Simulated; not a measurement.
# CH5GaO: molecular dynamics, part 2 of 2

The plan is to follow the molecule's vibrations and see whether its bonds hold. The start is relaxed first. Runs: 100 steps of 1 fs at constant energy, with velocities drawn for 1000 K; 40 steps of 3 fs at constant energy, with velocities drawn for 2000 K; 100 steps of 0.25 fs under a Langevin thermostat at 300 K.

RKS PBE0-D4/def2-SVP.

## (9) The trajectory

One step in 3; energies are changes from step 0:

```
time (fs)    T (K)  potential energy change (meV/atom)  total energy change (meV/atom)
      0.0     2000                                 0.0                            0.00
      9.0     1338                               223.8                          159.70
     18.0    57463                               999.8                         6376.64
     27.0    55125                              1865.8                         7016.01
     36.0  2292605                              2858.1                       224920.78
     45.0  2535654                              4118.8                       249743.91
     54.0  2536940                              4031.4                       249781.17
     63.0  2533804                              4327.3                       249773.01
     72.0  2533508                              4355.6                       249772.60
     81.0  2536660                              4032.3                       249754.99
     90.0  2535029                              4201.8                       249766.35
     99.0  2532946                              4409.2                       249771.89
    108.0  2535364                              4168.1                       249765.20
    117.0  2536336                              4064.4                       249755.72
    120.0  2535310                              4172.6                       249764.43
```

time (fs), T (K) and a bar:
```
      0.0       2000 
      6.0       1514 
      9.0       1338 
     15.0      12525 
     21.0      58320 #
     27.0      55125 #
     30.0     560109 #######
     36.0    2292605 ###########################
     42.0    2535201 ##############################
     48.0    2536672 ##############################
     51.0    2537095 ##############################
     57.0    2536142 ##############################
     63.0    2533804 ##############################
     69.0    2533079 ##############################
     72.0    2533508 ##############################
     78.0    2535716 ##############################
     84.0    2536594 ##############################
     90.0    2535029 ##############################
     93.0    2533881 ##############################
     99.0    2532946 ##############################
    105.0    2534109 ##############################
    111.0    2536449 ##############################
    114.0    2536677 ##############################
    120.0    2535310 ##############################
```

Bonds that form or break, judged by distance (formed within 1.15 times the sum of covalent radii and held on average over 12 fs, broken when stretched by half; pairs already stretched at the start don't count as bonds):

```
time (fs)    bond   event
     18.0   C2–H4  breaks
     21.0   C2–H5  breaks
     33.0   O6–H7  breaks
     39.0  Ga1–O6  breaks
     42.0   C2–H3  breaks
     54.0  Ga1–C2  breaks
     66.0  Ga1–H8  breaks
    114.0  Ga1–H8   forms
```

On run 2: The run blows up, reaching 2537095 K, so it describes no real motion.

## (10) Run 3

100 steps of 0.25 fs under a Langevin thermostat at 300 K, from the relaxed start.

Contents of input.yaml:

```yaml
crystal:
  periodic: [false, false, false]
  atoms:
    - { symbol: Ga, position_ang: [-0.12656, 0.011001, -0.031496] }
    - { symbol: C, position_ang: [0.050506, -0.022455, 1.922906] }
    - { symbol: H, position_ang: [-0.767286, -0.61374, 2.364262] }
    - { symbol: H, position_ang: [1.008873, -0.451081, 2.250295] }
    - { symbol: H, position_ang: [-0.03076, 0.998512, 2.328655] }
    - { symbol: O, position_ang: [1.238107, -0.523112, -1.06125] }
    - { symbol: H, position_ang: [2.021951, -0.81518, -0.585851] }
    - { symbol: H, position_ang: [-1.354331, 0.464156, -0.88592] }
basis:
  gaussian: { orbitals: def2-SVP }
hamiltonian:
  xc: pbe0
  dispersion: d4
md:
  timestep: 0.25
  n_steps: 100
  ensemble: nvt_langevin
  temperature: 300.0
  initial_velocities: maxwell_boltzmann
  seed: 227951
  friction: 0.001
```

On the command line:

```sh
> dft run input.yaml --threads 2 --pin off --max-ram 3072MiB --backend cpu --events-out ev --progress --plain --runs-dir out
```

What it wrote, cut to the lines that bear on the results:

```text
Warning: RAYON_NUM_THREADS=2 ignored (pool sized by the plan → 2); use --threads N
[...]
Functional definition: PBE0
[...]
915 factors; integrals over basis functions are off by at most 4.8e-4 eV
[...]
mean field -55524.64905239 eV, -2040.4932167163 hartree, gradient 5.3e-5 eV, S^2 0.000000; 0 other end points of the search recorded, 0 dependent functions left out
[...]
reference -55524.64907974 eV, -2040.4932177216 hartree; 25, 25 occupied and 60, 60 virtual orbitals, 915 factors
md step     0: t =     0.00 fs  T =   262.5 K  F+E_penalty+E_count = -55524.74555716 eV  E_kin = 0.271446 eV  (24 SCF iters)
[...]
md step    12: t =     3.00 fs  T =   195.5 K  F+E_penalty+E_count = -55524.67472931 eV  E_kin = 0.202128 eV  (23 SCF iters)
[...]
md step    24: t =     6.00 fs  T =   166.0 K  F+E_penalty+E_count = -55524.64336518 eV  E_kin = 0.171648 eV  (23 SCF iters)
[...]
md step    36: t =     9.00 fs  T =   148.6 K  F+E_penalty+E_count = -55524.62627075 eV  E_kin = 0.153704 eV  (23 SCF iters)
[...]
md step    48: t =    12.00 fs  T =   126.7 K  F+E_penalty+E_count = -55524.59993307 eV  E_kin = 0.131046 eV  (23 SCF iters)
md step    49: t =    12.25 fs  T =   122.9 K  F+E_penalty+E_count = -55524.59446166 eV  E_kin = 0.127099 eV  (23 SCF iters)
```

## (11) The log goes on: dynamics from the start

The log, continued, cut to the lines that bear on the results:

```text
md step    50: t =    12.50 fs  T =   116.8 K  F+E_penalty+E_count = -55524.58920401 eV  E_kin = 0.120784 eV  (23 SCF iters)
[...]
md step    62: t =    15.50 fs  T =   146.9 K  F+E_penalty+E_count = -55524.61810096 eV  E_kin = 0.151924 eV  (23 SCF iters)
[...]
md step    74: t =    18.50 fs  T =   136.5 K  F+E_penalty+E_count = -55524.60212044 eV  E_kin = 0.141168 eV  (24 SCF iters)
[...]
md step    86: t =    21.50 fs  T =   202.3 K  F+E_penalty+E_count = -55524.67293638 eV  E_kin = 0.209229 eV  (23 SCF iters)
[...]
md step    98: t =    24.50 fs  T =   175.4 K  F+E_penalty+E_count = -55524.65324762 eV  E_kin = 0.181406 eV  (23 SCF iters)
[...]
md step    99: t =    24.75 fs  T =   183.8 K  F+E_penalty+E_count = -55524.65969963 eV  E_kin = 0.190115 eV  (23 SCF iters)
[...]
md step   100: t =    25.00 fs  T =   189.7 K  F+E_penalty+E_count = -55524.66614542 eV  E_kin = 0.196155 eV  (25 SCF iters)
Total energy: -55524.66617307 eV, -2040.4938458897 hartree
Atom 0 at    -0.128510    -0.036738    -0.032785 Å, force     0.322163     0.023891    -0.142539 eV/Å
Atom 1 at     0.085797     0.114691     1.914131 Å, force     0.423018    -1.303999     0.095899 eV/Å
Atom 2 at    -0.806885    -0.240760     2.459024 Å, force     0.172339    -0.110858    -0.071920 eV/Å
Atom 3 at     1.008395    -0.417950     2.281542 Å, force    -0.765172     0.341386    -0.227347 eV/Å
Atom 4 at     0.190065     1.154638     2.165833 Å, force     0.162897     1.004150     0.172564 eV/Å
Atom 5 at     1.301820    -0.422827    -1.061819 Å, force    -0.342947    -0.107727    -0.060922 eV/Å
Atom 6 at     2.071868    -0.895495    -0.730057 Å, force    -0.131499     0.188333     0.192842 eV/Å
Atom 7 at    -1.416647     0.273595    -0.882220 Å, force     0.159201    -0.035176     0.041423 eV/Å
Dipole moment:     0.057632    -0.101582     0.415569 e Å
```

It took 93 s on 2 threads of Intel Xeon 6975P-C (Granite Rapids), shared host; peak memory 0.19 GiB.

## (12) What the atoms did

The trajectory, every 4 steps (energies from step 0):

```csv
time (fs),T (K),potential energy change (meV/atom)
0.0,262,0.0
1.0,241,2.9
2.0,201,7.6
3.0,195,8.9
4.0,203,8.2
5.0,191,9.5
6.0,166,12.8
7.0,144,15.5
8.0,142,15.8
9.0,149,14.9
10.0,151,14.9
11.0,138,16.0
12.0,127,18.2
13.0,109,20.6
14.0,109,20.5
15.0,132,17.5
16.0,162,14.8
17.0,159,15.4
18.0,137,17.7
19.0,141,17.0
20.0,175,12.7
21.0,199,9.2
22.0,193,10.0
23.0,168,12.8
24.0,171,12.8
25.0,190,9.9
```

time (fs), T (K) and a bar:
```
      0.0        262 ##############################
      1.0        241 ##########################
      2.2        194 #################
      3.2        197 #################
      4.2        202 ##################
      5.5        178 #############
      6.5        153 #########
      7.5        142 ######
      8.8        146 #######
      9.8        155 #########
     10.8        143 #######
     12.0        127 ###
     13.0        109 
     14.2        113 #
     15.2        141 ######
     16.2        169 ############
     17.5        147 #######
     18.5        137 #####
     19.5        156 #########
     20.8        195 #################
     21.8        196 #################
     22.8        177 #############
     24.0        171 ############
     25.0        190 ################
```

## (13) Snapshots as a file

Positions (Å) and forces (eV/Å):

```xyz
8
time_fs=3.0 T=195 dE=0.0708
Ga   -0.129    0.006   -0.028   -0.213   -0.005   -0.682
C     0.050   -0.008    1.922    0.811   -1.127   -0.106
H    -0.788   -0.536    2.403    0.159   -0.254   -0.050
H     1.050   -0.441    2.228   -1.001    0.310   -0.115
H    -0.019    0.997    2.288    0.103    1.081    0.321
O     1.256   -0.512   -1.075   -0.814    0.295    0.090
H     1.965   -0.865   -0.547    0.609   -0.223    0.244
H    -1.382    0.426   -0.926    0.345   -0.077    0.298
8
time_fs=6.2 T=160 dE=0.1091
Ga   -0.131    0.001   -0.025   -0.092   -0.108   -0.983
C     0.055    0.002    1.920   -0.662    1.252    0.026
H    -0.789   -0.478    2.440    0.185   -0.274   -0.085
H     1.017   -0.404    2.199    0.456   -0.370    0.415
H     0.012    1.071    2.268    0.170   -0.599   -0.281
O     1.273   -0.500   -1.089    0.286   -0.455    1.538
H     1.945   -0.921   -0.494   -0.641    0.571   -0.948
H    -1.379    0.374   -0.945    0.298   -0.015    0.317
8
time_fs=9.5 T=154 dE=0.1180
Ga   -0.132   -0.005   -0.024    0.374   -0.305   -0.958
C     0.057    0.019    1.917   -0.194    1.064   -0.006
H    -0.769   -0.448    2.468   -0.023   -0.199   -0.052
H     1.016   -0.401    2.204    0.344   -0.250    0.310
H     0.053    1.100    2.220    0.067   -0.572   -0.140
O     1.290   -0.489   -1.095   -1.403    0.538    0.461
H     1.889   -0.936   -0.512    0.941   -0.408    0.331
H    -1.351    0.321   -0.940   -0.106    0.133    0.054
8
time_fs=12.5 T=117 dE=0.1564
Ga   -0.132   -0.010   -0.024    0.819   -0.477   -0.768
C     0.057    0.043    1.915    1.148   -1.418    0.101
H    -0.753   -0.436    2.486   -0.035    0.060   -0.143
H     1.042   -0.424    2.235   -0.941    0.462   -0.254
H     0.095    1.086    2.165    0.009    0.998    0.436
O     1.301   -0.478   -1.098   -0.857    0.063    1.056
H     1.897   -0.966   -0.518    0.316    0.081   -0.224
H    -1.332    0.283   -0.929   -0.458    0.232   -0.203
8
time_fs=15.5 T=147 dE=0.1275
Ga   -0.133   -0.017   -0.025    0.831   -0.472   -0.768
C     0.062    0.059    1.914    0.580   -0.431    0.140
H    -0.743   -0.420    2.492   -0.157    0.276   -0.146
H     1.005   -0.418    2.251   -0.146    0.202   -0.161
H     0.136    1.133    2.139   -0.138    0.062    0.299
O     1.307   -0.465   -1.097   -0.287   -0.420    1.399
H     1.934   -0.984   -0.546   -0.341    0.589   -0.628
H    -1.345    0.269   -0.929   -0.341    0.195   -0.134
8
time_fs=18.8 T=137 dE=0.1409
Ga   -0.132   -0.024   -0.026    0.425   -0.291   -0.905
C     0.071    0.074    1.913   -0.566    1.432   -0.055
H    -0.749   -0.377    2.490   -0.243    0.279   -0.103
H     0.964   -0.399    2.260    1.140   -0.432    0.258
H     0.164    1.191    2.140   -0.248   -1.212   -0.021
O     1.310   -0.451   -1.087   -1.479    0.548    0.171
H     1.961   -0.959   -0.625    0.793   -0.370    0.458
H    -1.390    0.271   -0.935    0.179    0.046    0.196
8
time_fs=22.0 T=193 dE=0.0798
Ga   -0.130   -0.031   -0.029    0.185   -0.118   -0.687
C     0.077    0.098    1.913    0.587   -0.712    0.313
H    -0.777   -0.310    2.481    0.009    0.111   -0.133
H     1.005   -0.416    2.282   -0.557    0.349   -0.295
H     0.173    1.162    2.148   -0.014    0.270    0.155
O     1.306   -0.436   -1.075   -0.017   -0.427    0.556
H     2.038   -0.947   -0.675   -0.610    0.578   -0.189
H    -1.423    0.276   -0.921    0.417   -0.052    0.282
8
time_fs=25.0 T=190 dE=0.0794
Ga   -0.129   -0.037   -0.033    0.322    0.024   -0.142
C     0.086    0.115    1.914    0.423   -1.304    0.096
H    -0.807   -0.241    2.459    0.172   -0.111   -0.072
H     1.008   -0.418    2.281   -0.765    0.341   -0.227
H     0.190    1.155    2.166    0.163    1.004    0.173
O     1.302   -0.423   -1.062   -0.343   -0.108   -0.061
H     2.072   -0.895   -0.730   -0.132    0.188    0.193
H    -1.417    0.274   -0.882    0.159   -0.035    0.041
```

Reading of run 3. Against a set 300 K the second half averages 156 K, going from 117 to 190 K over that half; 15 meV/atom has gone into potential energy, and a thermostat that acts over some 1000 fs has not made it up in 25 fs. The bonding pattern survives the run.

## (14) What came out

The summary covers parts 1 to 2.

| quantity | value |
| --- | --- |
| relaxation of the start | 16 moves, 0.336 eV lower |
| run 1: length | 100 steps of 1 fs |
| run 1: temperature, first and last step | 1000 and 407 K |
| run 1: temperature, second half | mean 494 K, from 322 to 686 K |
| run 1: potential energy, second half | +51 meV/atom from this run's first step |
| run 1: largest change of the total energy | 2.89 meV/atom |
| run 1: bonds formed or broken | 0 |
| run 2: length | 40 steps of 3 fs |
| run 2: temperature, first and last step | 2000 and 2535310 K |
| run 2: temperature, second half | mean 2534783 K, from 2532946 to 2536677 K |
| run 2: potential energy, second half | +4227 meV/atom from this run's first step |
| run 2: largest change of the total energy | 249798.61 meV/atom |
| run 2: bonds formed or broken | 8 |
| run 3: length | 100 steps of 0.25 fs |
| run 3: temperature, first and last step | 262 and 190 K |
| run 3: temperature, second half | mean 156 K, from 106 to 203 K |
| run 3: potential energy, second half | +15 meV/atom from this run's first step |
| run 3: bonds formed or broken | 0 |

What this shows: Mean temperatures of the second halves: 494 K, none that means anything (unstable run), 156 K. Bonds changed in run 2 (an artefact of the unstable or too long step). Averages from a run of 25 fs with 8 atoms are rough. The nuclei move classically, without zero-point motion, which matters most for hydrogen.
